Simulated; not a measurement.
# Ge4As: one candidate of a structure search, part 2 of 3

Aim: relax a trial structure of Ge4As and see where it ends.

DFT PBE, scalar-relativistic, plane waves, PAW.

**4. Full relaxation**

The end of the coarse run is made exact in the group found at a tolerance of 0.06 Å and reduced to its primitive cell.

The input, input.yaml:

```yaml
crystal:
  lattice:
    - [-2.5705938042, 2.5705938042, 4.0632300189]
    - [2.5705938042, -2.5705938042, 4.0632300189]
    - [2.5705938042, 2.5705938042, -4.0632300189]
  atoms:
    - { symbol: Ge, position: [0.5, 0.0, 0.5] }
    - { symbol: Ge, position: [0.0, 0.5, 0.5] }
    - { symbol: Ge, position: [0.3308807413, 0.3308807413, 0.0] }
    - { symbol: Ge, position: [0.6691192587, 0.6691192587, 0.0] }
    - { symbol: As, position: [0.0, 0.0, 0.0] }
basis:
  ecutwfc: 420
kpoints:
  mp_grid: { grid: [10, 10, 10] }
hamiltonian:
  xc: pbe
scf:
  occupations: { method: gaussian, width: 0.1 }
output:
  forces: true
  stress: true
  eigenvalues: true
  write_density: true
  write_potential: true
  elf: true
  volumetric_format: npy
relax:
  adjacent_minimum: "off"
  f_tol: 0.01
  max_steps: 80
  cell: { stress_tol: 0.05 }
```

The run is started by

```console
> dft run input.yaml --threads 1 --pin off --max-ram 2560MiB --backend cpu --events-out ev --progress --plain --runs-dir out
```

What it wrote:

```text
Warning: RAYON_NUM_THREADS=1 ignored (pool sized by the plan → 1); use --threads N
[... 9 set-up lines as earlier in the session ...]
Crystal: 5 atoms, lattice volume = 107.399 Å³
Basis set: ecut = 420 eV, 2101 PW (Γ), exchange–correlation on 80×80×80 points (8 copies of the dense FFT grid, shifted against one another)
Bands: 43, of which v1, the nominal top of the filled ones, is band 36 counted from 1 (35 counted from 0)
[... 2 set-up lines as earlier in the session ...]
k-points: 102 of 1000
[... 8 set-up lines as earlier in the session ...]
SCF iter   1: F=—  HF=-22034.112394 eV  |F-HF|=—  |Δ(HF+E_count)|=         —  Δρ=1.82e-3  dr2=4.53e-3  ethr=1.77e-3  ⟨swp⟩=5.9  Hψ=15823  notcnv=0
preconditioner: auto → Kerker (q_TF=auto, 2.546 Å⁻¹)  [metal: Δε(μ)=0.020 eV  Ē_g=20.988 eV  σ=0.100 eV  W_gap=0.11  n_scr=26 (ndim 8)  ℏωp=28.0 eV  f_vac=0.000  D(μ)=2.27/eV (n_scr^D=14)]
SCF iter   2: F=—  HF=-22034.110623 eV  |F-HF|=—  |Δ(HF+E_count)|=   1.77e-3  Δρ=1.11e-3  dr2=1.63e-3  ethr=6.38e-6  ⟨swp⟩=2.1  Hψ=7129  notcnv=0
SCF iter   3: F=—  HF=-22034.110752 eV  |F-HF|=—  |Δ(HF+E_count)|=   1.29e-4  Δρ=5.81e-4  dr2=2.26e-4  ethr=2.30e-6  ⟨swp⟩=2.0  Hψ=7295  notcnv=0
SCF iter   4: F=—  HF=-22034.110464 eV  |F-HF|=—  |Δ(HF+E_count)|=   2.88e-4  Δρ=2.06e-4  dr2=2.46e-5  ethr=3.18e-7  ⟨swp⟩=2.0  Hψ=7289  notcnv=0
SCF iter   5: F=—  HF=-22034.110447 eV  |F-HF|=—  |Δ(HF+E_count)|=   1.69e-5  Δρ=6.47e-5  dr2=4.65e-6  ethr=3.46e-8  ⟨swp⟩=2.0  Hψ=7807  notcnv=0
SCF iter   6: F=—  HF=-22034.110445 eV  |F-HF|=—  |Δ(HF+E_count)|=   2.21e-6  Δρ=2.04e-5  dr2=7.76e-7  ethr=6.55e-9  ⟨swp⟩=2.0  Hψ=7805  notcnv=0
SCF iter   7: F=—  HF=-22034.110445 eV  |F-HF|=—  |Δ(HF+E_count)|=   5.27e-7  Δρ=1.31e-5  dr2=2.03e-7  ethr=1.09e-9  ⟨swp⟩=2.0  Hψ=7794  notcnv=0
SCF iter   8: F=-22034.110445 eV  HF=-22034.110445 eV  |F-HF|=2.84e-9  |Δ(HF+E_count)|=   3.11e-8  Δρ=2.38e-6  dr2=1.04e-8  ethr=1.41e-10  ⟨swp⟩=10.9  Hψ=26498  notcnv=0
SCF 1 converged in 8 iterations: F = -22034.110445 eV  dr2 = 1.04e-8
relax step   1: F+E_penalty+E_count = -22034.11044461 eV  Δ(F+E_penalty+E_count) = +0.000e0 eV  max|allowed force component| = 6.278e-2 eV/Å  Δτ_max = 0.0000 Å  P = -0.060 GPa  Ω = 107.399 Å³  (8 SCF iters, dr2 threshold 1.00e-7 eV, accepted)
Crystal: 5 atoms, lattice volume = 107.157 Å³
Basis set: ecut = 420 eV, 2061 PW (Γ), exchange–correlation on 80×80×80 points (8 copies of the dense FFT grid, shifted against one another)
[... 2 set-up lines as earlier in the session ...]
iter 1 solved again at ethr=8.84e-7 eV; its pass at ethr=3.10e-3 eV (dr2=6.28e-4 eV) is discarded
SCF iter   1: F=—  HF=-22034.117728 eV  |F-HF|=—  |Δ(HF+E_count)|=         —  Δρ=6.14e-4  dr2=5.79e-4  ethr=8.84e-7  ⟨swp⟩=2.1  Hψ=21322  notcnv=0
preconditioner: auto → Kerker (q_TF=auto, 2.547 Å⁻¹)  [metal: Δε(μ)=0.008 eV  Ē_g=21.006 eV  σ=0.100 eV  W_gap=0.05  n_scr=26 (ndim 8)  ℏωp=28.0 eV  f_vac=0.000  D(μ)=2.38/eV (n_scr^D=14)]
SCF iter   2: F=—  HF=-22034.117641 eV  |F-HF|=—  |Δ(HF+E_count)|=   8.72e-5  Δρ=3.85e-4  dr2=2.44e-4  ethr=8.15e-7  ⟨swp⟩=1.1  Hψ=4392  notcnv=0
SCF iter   3: F=—  HF=-22034.117576 eV  |F-HF|=—  |Δ(HF+E_count)|=   6.57e-5  Δρ=5.74e-5  dr2=3.13e-6  ethr=3.44e-7  ⟨swp⟩=2.0  Hψ=5352  notcnv=0
SCF iter   4: F=—  HF=-22034.117575 eV  |F-HF|=—  |Δ(HF+E_count)|=   6.91e-7  Δρ=2.77e-5  dr2=7.75e-7  ethr=7.04e-10  ⟨swp⟩=10.2  Hψ=38094  notcnv=0
SCF iter   5: F=-22034.117575 eV  HF=-22034.117575 eV  |F-HF|=1.98e-8  |Δ(HF+E_count)|=   1.59e-7  Δρ=1.10e-5  dr2=1.46e-7  ethr=7.04e-10  ⟨swp⟩=7.9  Hψ=27292  notcnv=0
SCF 2 converged in 5 iterations: F = -22034.117575 eV  dr2 = 1.46e-7
relax step   2: F+E_penalty+E_count = -22034.11757470 eV  Δ(F+E_penalty+E_count) = -7.130e-3 eV  max|allowed force component| = 2.836e-2 eV/Å  Δτ_max = 0.0109 Å  P = +0.116 GPa  Ω = 107.157 Å³  energy of the carried Pulay correction = +4.157e-5 eV  (5 SCF iters, dr2 threshold 5.00e-7 eV, accepted)
Crystal: 5 atoms, lattice volume = 107.498 Å³
iter 1 solved again at ethr=1.06e-6 eV; its pass at ethr=3.10e-3 eV (dr2=7.50e-4 eV) is discarded
SCF iter   1: F=—  HF=-22034.119387 eV  |F-HF|=—  |Δ(HF+E_count)|=         —  Δρ=8.11e-4  dr2=7.75e-4  ethr=1.06e-6  ⟨swp⟩=2.1  Hψ=21704  notcnv=0
preconditioner: auto → Kerker (q_TF=auto, 2.546 Å⁻¹)  [metal: Δε(μ)=0.008 eV  Ē_g=20.981 eV  σ=0.100 eV  W_gap=0.04  n_scr=26 (ndim 8)  ℏωp=28.0 eV  f_vac=0.000  D(μ)=2.57/eV (n_scr^D=14)]
SCF iter   2: F=—  HF=-22034.119297 eV  |F-HF|=—  |Δ(HF+E_count)|=   9.08e-5  Δρ=4.84e-4  dr2=2.68e-4  ethr=1.06e-6  ⟨swp⟩=1.4  Hψ=4431  notcnv=0
SCF iter   3: F=—  HF=-22034.119258 eV  |F-HF|=—  |Δ(HF+E_count)|=   3.82e-5  Δρ=8.65e-5  dr2=1.03e-5  ethr=3.78e-7  ⟨swp⟩=2.0  Hψ=7976  notcnv=0
SCF iter   4: F=—  HF=-22034.119247 eV  |F-HF|=—  |Δ(HF+E_count)|=   1.18e-5  Δρ=4.14e-5  dr2=2.02e-6  ethr=1.45e-8  ⟨swp⟩=2.0  Hψ=8018  notcnv=0
SCF iter   5: F=-22034.119247 eV  HF=-22034.119247 eV  |F-HF|=8.02e-8  |Δ(HF+E_count)|=   1.43e-7  Δρ=8.67e-6  dr2=1.54e-7  ethr=3.76e-10  ⟨swp⟩=6.1  Hψ=30572  notcnv=0
SCF 3 converged in 5 iterations: F = -22034.119247 eV  dr2 = 1.54e-7
relax step   3: F+E_penalty+E_count = -22034.11924662 eV  Δ(F+E_penalty+E_count) = -1.672e-3 eV  max|allowed force component| = 4.968e-2 eV/Å  Δτ_max = 0.0097 Å  P = -0.040 GPa  Ω = 107.498 Å³  energy of the carried Pulay correction = -1.705e-5 eV  (5 SCF iters, dr2 threshold 2.67e-7 eV, accepted)
Crystal: 5 atoms, lattice volume = 107.622 Å³
Basis set: ecut = 420 eV, 2077 PW (Γ), exchange–correlation on 80×80×80 points (8 copies of the dense FFT grid, shifted against one another)
iter 1 solved again at ethr=9.84e-8 eV; its pass at ethr=3.10e-3 eV (dr2=6.99e-5 eV) is discarded
SCF iter   1: F=—  HF=-22034.119464 eV  |F-HF|=—  |Δ(HF+E_count)|=         —  Δρ=2.68e-4  dr2=7.21e-5  ethr=9.84e-8  ⟨swp⟩=2.4  Hψ=19287  notcnv=0
preconditioner: auto → Kerker (q_TF=auto, 2.546 Å⁻¹)  [metal: Δε(μ)=0.007 eV  Ē_g=20.986 eV  σ=0.100 eV  W_gap=0.04  n_scr=26 (ndim 8)  ℏωp=28.0 eV  f_vac=0.000  D(μ)=2.54/eV (n_scr^D=14)]
SCF iter   2: F=—  HF=-22034.119454 eV  |F-HF|=—  |Δ(HF+E_count)|=   1.04e-5  Δρ=1.59e-4  dr2=2.64e-5  ethr=9.84e-8  ⟨swp⟩=1.3  Hψ=4419  notcnv=0
SCF iter   3: F=—  HF=-22034.119451 eV  |F-HF|=—  |Δ(HF+E_count)|=   3.15e-6  Δρ=2.85e-5  dr2=1.15e-6  ethr=3.71e-8  ⟨swp⟩=2.0  Hψ=7932  notcnv=0
SCF iter   4: F=—  HF=-22034.119450 eV  |F-HF|=—  |Δ(HF+E_count)|=   8.98e-7  Δρ=1.48e-5  dr2=1.56e-7  ethr=2.17e-10  ⟨swp⟩=9.5  Hψ=34282  notcnv=0
SCF iter   5: F=-22034.119450 eV  HF=-22034.119450 eV  |F-HF|=5.63e-9  |Δ(HF+E_count)|=   6.74e-9  Δρ=2.32e-6  dr2=7.49e-9  ethr=2.17e-10  ⟨swp⟩=7.4  Hψ=25651  notcnv=0
SCF 4 converged in 5 iterations: F = -22034.119450 eV  dr2 = 7.49e-9
relax step   4: F+E_penalty+E_count = -22034.11944984 eV  Δ(F+E_penalty+E_count) = -2.032e-4 eV  max|allowed force component| = 1.368e-2 eV/Å  Δτ_max = 0.0073 Å  P = -0.081 GPa  Ω = 107.622 Å³  energy of the carried Pulay correction = -3.830e-5 eV  (5 SCF iters, dr2 threshold 1.54e-7 eV, accepted)
Crystal: 5 atoms, lattice volume = 107.302 Å³
iter 1 solved again at ethr=9.03e-9 eV; its pass at ethr=3.10e-3 eV (dr2=6.41e-6 eV) is discarded
SCF iter   1: F=—  HF=-22034.119529 eV  |F-HF|=—  |Δ(HF+E_count)|=         —  Δρ=1.00e-4  dr2=6.37e-6  ethr=9.03e-9  ⟨swp⟩=2.4  Hψ=18917  notcnv=0
preconditioner: auto → Kerker (q_TF=auto, 2.547 Å⁻¹)  [metal: Δε(μ)=0.001 eV  Ē_g=20.991 eV  σ=0.100 eV  W_gap=0.00  n_scr=26 (ndim 8)  ℏωp=28.0 eV  f_vac=0.000  D(μ)=2.55/eV (n_scr^D=14)]
SCF iter   2: F=—  HF=-22034.119527 eV  |F-HF|=—  |Δ(HF+E_count)|=   2.07e-6  Δρ=6.34e-5  dr2=2.92e-6  ethr=8.96e-9  ⟨swp⟩=1.0  Hψ=4386  notcnv=0
SCF iter   3: F=—  HF=-22034.119527 eV  |F-HF|=—  |Δ(HF+E_count)|=   5.77e-7  Δρ=9.34e-6  dr2=1.43e-7  ethr=4.12e-9  ⟨swp⟩=2.0  Hψ=6905  notcnv=0
SCF iter   4: F=—  HF=-22034.119527 eV  |F-HF|=—  |Δ(HF+E_count)|=   7.06e-8  Δρ=6.15e-6  dr2=4.85e-8  ethr=2.01e-10  ⟨swp⟩=2.0  Hψ=7994  notcnv=0
SCF iter   5: F=-22034.119527 eV  HF=-22034.119527 eV  |F-HF|=5.02e-10  |Δ(HF+E_count)|=   1.13e-8  Δρ=1.32e-6  dr2=2.80e-9  ethr=2.37e-11  ⟨swp⟩=7.0  Hψ=23787  notcnv=0
SCF 5 converged in 5 iterations: F = -22034.119527 eV  dr2 = 2.80e-9
relax step   5: F+E_penalty+E_count = -22034.11952718 eV  Δ(F+E_penalty+E_count) = -7.734e-5 eV  max|allowed force component| = 1.807e-3 eV/Å  Δτ_max = 0.0021 Å  P = +0.083 GPa  Ω = 107.302 Å³  energy of the carried Pulay correction = +1.656e-5 eV  (5 SCF iters, dr2 threshold 1.68e-8 eV, accepted)
Crystal: 5 atoms, lattice volume = 107.466 Å³
iter 1 solved again at ethr=2.61e-9 eV; its pass at ethr=3.10e-3 eV (dr2=1.85e-6 eV) is discarded
SCF iter   1: F=—  HF=-22034.119543 eV  |F-HF|=—  |Δ(HF+E_count)|=         —  Δρ=4.26e-5  dr2=1.79e-6  ethr=2.61e-9  ⟨swp⟩=2.2  Hψ=18878  notcnv=0
preconditioner: auto → Kerker (q_TF=auto, 2.546 Å⁻¹)  [metal: Δε(μ)=0.006 eV  Ē_g=20.989 eV  σ=0.100 eV  W_gap=0.03  n_scr=26 (ndim 8)  ℏωp=28.0 eV  f_vac=0.000  D(μ)=2.55/eV (n_scr^D=14)]
SCF iter   2: F=—  HF=-22034.119540 eV  |F-HF|=—  |Δ(HF+E_count)|=   2.78e-6  Δρ=2.75e-5  dr2=8.37e-7  ethr=2.53e-9  ⟨swp⟩=1.0  Hψ=4386  notcnv=0
SCF iter   3: F=—  HF=-22034.119540 eV  |F-HF|=—  |Δ(HF+E_count)|=   6.40e-8  Δρ=4.24e-6  dr2=3.18e-8  ethr=1.18e-9  ⟨swp⟩=2.0  Hψ=5229  notcnv=0
SCF iter   4: F=-22034.119540 eV  HF=-22034.119540 eV  |F-HF|=8.69e-9  |Δ(HF+E_count)|=   3.34e-9  Δρ=2.13e-6  dr2=6.34e-9  ethr=2.95e-11  ⟨swp⟩=7.0  Hψ=24342  notcnv=0
SCF 6 converged in 4 iterations: F = -22034.119540 eV  dr2 = 6.34e-9
relax step   6: F+E_penalty+E_count = -22034.11954032 eV  Δ(F+E_penalty+E_count) = -1.313e-5 eV  max|allowed force component| = 1.510e-4 eV/Å  Δτ_max = 0.0004 Å  P = -0.003 GPa  Ω = 107.466 Å³  energy of the carried Pulay correction = -1.154e-5 eV  (4 SCF iters, dr2 threshold 2.09e-8 eV, accepted)
[... 1 set-up line as earlier in the session ...]
iter 1 solved again at ethr=1.01e-7 eV; its pass at ethr=3.10e-3 eV (dr2=7.18e-5 eV) is discarded
SCF iter   1: F=—  HF=-22034.116196 eV  |F-HF|=—  |Δ(HF+E_count)|=         —  Δρ=6.33e-4  dr2=9.10e-6  ethr=1.01e-7  ⟨swp⟩=2.2  Hψ=24700  notcnv=0
SCF iter   2: F=—  HF=-22034.118722 eV  |F-HF|=—  |Δ(HF+E_count)|=   2.53e-3  Δρ=3.21e-4  dr2=2.30e-6  ethr=1.28e-8  ⟨swp⟩=2.0  Hψ=5295  notcnv=0
SCF iter   3: F=—  HF=-22034.119572 eV  |F-HF|=—  |Δ(HF+E_count)|=   8.50e-4  Δρ=6.35e-6  dr2=7.95e-9  ethr=3.24e-9  ⟨swp⟩=2.0  Hψ=5059  notcnv=0
SCF iter   4: F=—  HF=-22034.119573 eV  |F-HF|=—  |Δ(HF+E_count)|=   2.81e-7  Δρ=1.54e-6  dr2=4.16e-9  ethr=1.12e-11  ⟨swp⟩=2.0  Hψ=8019  notcnv=0
SCF iter   5: F=—  HF=-22034.119573 eV  |F-HF|=—  |Δ(HF+E_count)|=  7.17e-10  Δρ=8.40e-7  dr2=1.69e-9  ethr=5.86e-12  ⟨swp⟩=2.2  Hψ=6277  notcnv=0
SCF iter   6: F=—  HF=-22034.119573 eV  |F-HF|=—  |Δ(HF+E_count)|=  4.37e-11  Δρ=2.91e-7  dr2=2.08e-10  ethr=2.37e-12  ⟨swp⟩=2.0  Hψ=5519  notcnv=0
SCF iter   7: F=-22034.119573 eV  HF=-22034.119573 eV  |F-HF|=3.64e-12  |Δ(HF+E_count)|=  7.28e-12  Δρ=1.23e-7  dr2=3.43e-11  ethr=1.00e-12  ⟨swp⟩=5.3  Hψ=18702  notcnv=0
SCF 7 converged in 7 iterations: F = -22034.119573 eV  dr2 = 3.43e-11
relax step   7: F+E_penalty+E_count = -22034.11957267 eV  Δ(F+E_penalty+E_count) = -3.236e-5 eV  max|allowed force component| = 6.133e-5 eV/Å  Δτ_max = 0.0000 Å  P = -0.002 GPa  Ω = 107.466 Å³  stress off target by 3.33e-3 GPa  SCF on the basis re-selected at this cell (its energy is not comparable with the rows above)  (7 SCF iters)
basis re-selected at this cell: Δ(F+E_penalty+E_count) = -3.236e-5 eV, ΔP = +0.001 GPa vs the last step (what re-selecting the basis moved, of the pressure what is left beyond the Pulay correction that the steps carried, after the strain that the cell walked since its last selection, with what the two solves' SCF thresholds leave and, on support functions, any second-order correction that the steps lacked; it is no measure of the basis error at this ecutwfc). This SCF's stress stands 3.33e-3 GPa from its target on what of the cell is left free (relax.cell.stress_tol is 5.00e-2 GPa) and its largest allowed force component is 6.13e-5 eV/Å (relax.f_tol is 1.00e-2 eV/Å): within both
SCF converged after 7 iterations
Free energy (F): -22034.119573 eV
Harris-Foulkes:  -22034.119573 eV  (|F-HF|=3.64e-12)
Internal energy: -22034.106841 eV  (E = F + TS)
E sigma→0 (E₀):  -22034.113207 eV
Entropy (-TS):   -0.012731 eV (-2.546 meV/atom)
Fermi energy:    9.373095 eV
--- Per-component energies (eV) ---
  E_band       = -791.957386
  E_kinetic    = 541.761496
  E_local      = -10960.269012  (includes V_loc(G=0)·N_el)
  E_nonlocal   = 990.835147
  E_hartree    = 4982.884456
  E_xc         = -379.903201
  E_vxc        = -335.074132  (∫ρ·V_xc dr)
  E_paw        = -9901.249713  (= ΣΔE_a)
  E_vpaw       = -994.981241  (= ΣTr[D̂ρ^β])
  E_aug_tail   = 0.001236  (compensation charges beyond the density's cutoff)
  E_ewald      = -7308.167251
  E_smearing   = -0.012731  (= −TS)
  E_closure    = 0.000000  (closes the sum)
  Σ components = -22034.119573   (vs F -22034.119573, Δ=0.00e0)
--- Forces (eV/Å), atoms counted from 1 ---
  atom   1  Ge     0.00000000     0.00000000     0.00000000
  atom   2  Ge     0.00000000    -0.00000000    -0.00000000
  atom   3  Ge    -0.00000000    -0.00000000    -0.00006133
  atom   4  Ge     0.00000000     0.00000000     0.00006133
  atom   5  As     0.00000000     0.00000000     0.00000000
  max |Σ_I F_I| component: 1.36e-20 eV/Å
--- Stress (GPa, compression-positive) ---
       -0.003331       0.000000       0.000000
        0.000000      -0.003331      -0.000000
        0.000000      -0.000000       0.000092
  P = ⅓ Tr σ = -0.0022 GPa (-0.022 kbar)
--- Band table (eV; the first three rows and the last of 102) ---
  k-point 0: bands = ["-26.5265", "-26.5095", "-26.5095", "-26.5036", "-26.4917", "-15.3727", "-15.3191", "-15.3189", "-15.3189", "-15.3084", "-15.2942", "-15.2875", "-15.2875", "-15.2858", "-15.2552", "-15.2487", "-15.2241", "-15.2240", "-15.2240", "-15.2218", "-15.2092", "-15.2068", "-15.2068", "-15.1987", "-15.1926", "-3.9477", "0.7948", "2.4763", "2.5814", "4.6632", "4.6632", "4.6756", "6.4121", "7.4729", "7.4729", "8.3577", "8.5125", "8.5125", "8.6566", "13.0508", "14.1966", "16.0546", "16.0546"]
  k-point 1: bands = ["-26.5264", "-26.5095", "-26.5095", "-26.5035", "-26.4916", "-15.3724", "-15.3246", "-15.3218", "-15.3135", "-15.3071", "-15.3006", "-15.2874", "-15.2859", "-15.2832", "-15.2566", "-15.2475", "-15.2249", "-15.2238", "-15.2235", "-15.2190", "-15.2091", "-15.2063", "-15.2045", "-15.1996", "-15.1934", "-3.8585", "0.6151", "2.1343", "2.4860", "4.0985", "5.1663", "5.2015", "6.4997", "7.2486", "7.6010", "7.6060", "8.7976", "8.8936", "9.7649", "13.5863", "13.8432", "15.3681", "15.5480"]
  k-point 2: bands = ["-26.5264", "-26.5094", "-26.5094", "-26.5033", "-26.4916", "-15.3718", "-15.3298", "-15.3285", "-15.3098", "-15.3081", "-15.3037", "-15.2889", "-15.2845", "-15.2791", "-15.2603", "-15.2450", "-15.2277", "-15.2233", "-15.2225", "-15.2120", "-15.2086", "-15.2053", "-15.2019", "-15.1987", "-15.1951", "-3.5999", "0.2418", "1.5607", "2.2601", "3.0182", "6.1366", "6.3384", "6.7698", "6.8294", "7.2878", "8.0236", "9.5381", "9.6129", "11.1182", "13.0181", "14.0616", "14.2890", "15.0576"]
  k-point 101: bands = ["-26.5265", "-26.5094", "-26.5094", "-26.5036", "-26.4916", "-15.3716", "-15.3201", "-15.3191", "-15.3191", "-15.3001", "-15.2928", "-15.2909", "-15.2897", "-15.2897", "-15.2553", "-15.2493", "-15.2271", "-15.2223", "-15.2223", "-15.2188", "-15.2101", "-15.2051", "-15.2051", "-15.1988", "-15.1969", "-3.0655", "-0.3447", "0.5639", "1.9559", "3.7506", "3.7506", "6.1480", "8.1222", "8.1222", "8.8775", "9.6235", "10.6636", "11.4932", "11.4932", "11.6912", "14.1540", "14.1540", "14.3318"]
--- Relaxed structure (6 steps of the walk, 6 accepted, 1 SCFs on fresh bases) ---
  F+E_penalty+E_count = -22034.11957267 eV   max|allowed force component| = 6.133e-5 eV/Å   (the final SCF, on the basis selected at the relaxed cell)
  cell:  # Å, volume = 107.4657 Å³
    - [-2.5957682154723214, 2.5957682154723214, 3.9872919524203345]
    - [2.5957682154723214, -2.5957682154723214, 3.9872919524203345]
    - [2.5957682154723214, 2.5957682154723214, -3.9872919524203345]
  atoms:
    - { symbol: Ge, position: [0.49999999999999994, 6.403982058268146e-20, 0.49999999999999994] }
    - { symbol: Ge, position: [6.40398205826814e-20, 0.49999999999999994, 0.49999999999999994] }
    - { symbol: Ge, position: [0.33172669381535774, 0.33172669381535774, 1.1185902836772158e-35] }
    - { symbol: Ge, position: [0.6682733061846425, 0.6682733061846425, 1.4794110327029542e-35] }
    - { symbol: As, position: [6.403982058268138e-20, 6.40398205826814e-20, -2.484704543437482e-35] }
```

It took 2.9 min on 1 thread of Intel Xeon Platinum 8259CL at 2.50GHz (Skylake/Cascade Lake), shared host; peak memory 0.7 GiB.

The steps of the relaxation:

```csv
step,E - E(step 1) (eV/cell),largest force component (eV/Å),pressure (GPa),volume (Å³)
1,0.0000,0.0628,-0.06,107.40
2,-0.0071,0.0284,0.12,107.16
3,-0.0088,0.0497,-0.04,107.50
4,-0.0090,0.0137,-0.08,107.62
5,-0.0091,0.0018,0.08,107.30
6,-0.0091,0.0002,0.00,107.47
7,-0.0091,0.0001,0.00,107.47
```

Step 1 is the start. Step 7 repeats the geometry before it on a plane-wave basis chosen anew for that cell, so its energy need not be comparable with the rows above.

Lengths and angles in the start's conventional setting:

|  | before | after | change |
| --- | --- | --- | --- |
| a (Å) | 5.141 | 5.192 | +1.0 % |
| b (Å) | 5.141 | 5.192 | +1.0 % |
| c (Å) | 8.126 | 7.975 | -1.9 % |
| volume (Å³/atom) | 21.48 | 21.49 | +0.1 % |
| shortest distance (Å) | 2.571 | 2.596 | +1.0 % |
| space group (0.01 Å) | I4/mmm | I4/mmm | same |

Forces and stress were held to the start's 16 operations: a distortion of lower symmetry was not tested.

Axes a, b and c in the maps are those of this run's conventional cell (a, b, c = 5.192, 5.192, 7.975 Å).

Density in a lattice plane of the grid's cell (edges 5.19 and 7.97 Å, at 0.000 of the third edge), which holds Ge and As.

Ten even steps from '0' (0.05 e/Å³) to '9' (56.47 e/Å³):
```
2100000010000001
0000000000000000
0000000000000000
0000000000000000
0000000000000000
5100000000000001
7200000000000002
0000000000000000
0000000010000000
0000000393000000
0000000010000000
0000000000000000
7200000000000002
5100000000000001
0000000000000000
0000000000000000
0000000000000000
0000000000000000
2100000010000001
5200000393000002
```
Columns run along the first of these edges and rows up along the second, over one cell in 16 and 20 even steps from the bottom left corner. Atoms in the plane (fractional): Ge at (0.50, 0.50), Ge at (0.50, 0.00), Ge at (0.00, 0.33), Ge at (0.00, 0.67), As at (0.00, 0.00).

ELF in the same plane.

Ten even steps from ' ' (0.04) to '@' (0.66):
```
--++@@@@%%**++..  ..++**%%@@@@++
@@@@%%##++++**++++++**++++##%%@@
@@%%**==::--++******++--::==**%%
####**==::..::------::..::==**##
==++****==::..........::==****++
    ==****==----------==****==  
    ==**##**####**####**##**==  
::--++**####****++****####**++--
++++++******++::  ::++******++++
++++====****--  ==  --****====++
++++++******++::  ::++******++++
::--++**####****++****####**++--
    ==**##**####**####**##**==  
    ==****==----------==****==  
==++****==::..........::==****++
####**==::..::------::..::==**##
@@%%**==::--++******++--::==**%%
@@@@%%##++++**++++++**++++##%%@@
--++@@@@%%**++..  ..++**%%@@@@++
++--%%@@@@**--  ==  --**@@@@%%--
```
Columns run along the first of these edges and rows up along the second, over one cell in 16 and 20 even steps from the bottom left corner. Atoms in the plane (fractional): Ge at (0.50, 0.50), Ge at (0.50, 0.00), Ge at (0.00, 0.33), Ge at (0.00, 0.67), As at (0.00, 0.00).

Both are smooth fields of the valence electrons: close to the nuclei they are not physical.

Outside the cores ELF peaks at 0.66 in the shell around As, 1.0 Å from As; 0.52 on the Ge–Ge line, 1.3 Å from Ge.

[end of part 2 of 3]
